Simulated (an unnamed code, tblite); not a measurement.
## A script for NaHgCl₃ (GFN1-xTB)

These are simulated results from tblite 0.8.0, not measurements. The cell was built from a prototype and was relaxed with r2SCAN in plane waves (unnamed code). It may be hypothetical. All runs are without spin polarisation.

The symmetry is Pm-3m (No. 221, cubic); conventional cell a = 5.247 Å, 28.88 Å³ an atom. Na is surrounded by 12 Cl at 3.71 Å; Hg is surrounded by 6 Cl at 2.62 Å; Cl is surrounded by 2 Hg at 2.62 Å and 4 Na at 3.71 Å.

tblite solves periodic systems at the zone centre alone, so the script builds a cluster of 2×2×2 conventional cells (40 atoms), which folds in a coarse mesh of k points.

run.py reads:

```python
import json
from ase import Atoms
from ase.build import make_supercell
from ase.units import Bohr, GPa, Hartree
from tblite.interface import Calculator

atoms = Atoms(['Na', 'Hg', 'Cl', 'Cl', 'Cl'],
              cell=[[5.2466122, 0.0, 0.0], [0.0, 5.2466122, 0.0], [0.0, 0.0, 5.2466122]],
              scaled_positions=[[0.0, 0.0, 0.0], [0.5, 0.5, 0.5], [0.5, 0.5, 0.0], [0.5, 0.0, 0.5], [0.0, 0.5, 0.5]],
              pbc=True)
cluster = make_supercell(atoms, [[2, 0, 0], [0, 2, 0], [0, 0, 2]])
calc = Calculator('GFN1-xTB', cluster.numbers, cluster.positions / Bohr, lattice=cluster.cell[:] / Bohr, periodic=cluster.pbc)
calc.set('temperature', 0.02 / Hartree)
calc.set('max-iter', 150)
res = calc.singlepoint()
levels = res.get('orbital-energies') * Hartree
nv = round(res.get('orbital-occupations').sum() / 2)
cells = len(cluster) // len(atoms)
out = {'energy_per_cell': res.get('energy') * Hartree / cells, 'homo': levels[nv - 1], 'lumo': levels[nv],
       'stress': (-res.get('virial') * Hartree / cluster.get_volume() / GPa).tolist(), 'charges': res.get('charges')[:len(atoms)].tolist(), 'electrons': 2 * nv / cells}
json.dump(out, open('results.json', 'w'))
for key, value in out.items():
    print(key, value)
```

Command: `python run.py`.

The log:

```
------------------------------------------------------------
  cycle        total energy    energy error   density error
------------------------------------------------------------
      1     -113.2716766472  -1.1309596E+02   5.4089183E-01
      2     -113.3307287593  -5.9052112E-02   3.0057652E-01
      3     -113.3497175653  -1.8988806E-02   2.3831666E-02
      4     -113.3521041097  -2.3865443E-03   7.1803668E-03
      5     -113.3521120087  -7.8989836E-06   2.2163630E-03
      6     -113.3521353884  -2.3379753E-05   4.1962531E-04
      7     -113.3521358872  -4.9881280E-07   1.7420240E-04
      8     -113.3521360272  -1.3998812E-07   9.7714835E-06
------------------------------------------------------------

energy_per_cell -385.55859126538354
homo -11.753201147719489
lumo -10.758893322753066
stress [[-4.2426865358793195, -7.151743405741935e-06, -7.15174340748909e-06], [-7.151743405723822e-06, -4.242686535879341, -7.151743405931127e-06], [-7.151743407409087e-06, -7.151743405964038e-06, -4.242686535879353]]
charges [0.6993914179837932, 0.4333455188117922, -0.3775922337257162, -0.3775922337257248, -0.37759223372572503]
electrons 24.0
```

The cycle table is in hartree for the whole cluster, and the lines after it are in eV (the energy for one cell). The printed stress is in GPa and positive in compression, and the pressure is its mean diagonal.

GFN1-xTB gives a gap of 0.99 eV. On the same cell, plane-wave PBE (unnamed code, 6×6×6 k points and the special points) gives no gap (an overlap of 0.57 eV at the points read) and r2SCAN no gap (an overlap of 0.13 eV at the points read); on shared hosts these took about 5.5 and 15 core-seconds on the 5-atom cell. Spin-orbit coupling, left out in all these runs, can cut or reorder the gap by tenths of an eV, up to about 1 eV with Pb or Bi.

The same script was run on cells scaled at fixed shape and fractional coordinates:

| volume (Å³/atom) | energy (meV/atom) | pressure (GPa, positive in compression) | gap (eV) |
| --- | --- | --- | --- |
| 25.42 | -72.8 | -2.24 | 2.00 |
| 27.15 | -41.8 | -3.43 | 1.46 |
| 28.88 | 0.0 | -4.24 | 0.99 |
| 30.62 | 49.1 | -4.78 | 0.59 |
| 32.35 | 102.4 | -5.01 | 0.24 |

The minimum lies beyond the smallest of these volumes.

xTB was fitted mostly to molecules, and a small cluster samples few k points, so gaps, pressures and kinks along a curve can be far from a solid's.

Spin-orbit coupling is left out; in compounds of Pb, Bi, Tl or Hg it can lower a gap by up to about 1 eV, split its edges or invert the bands.
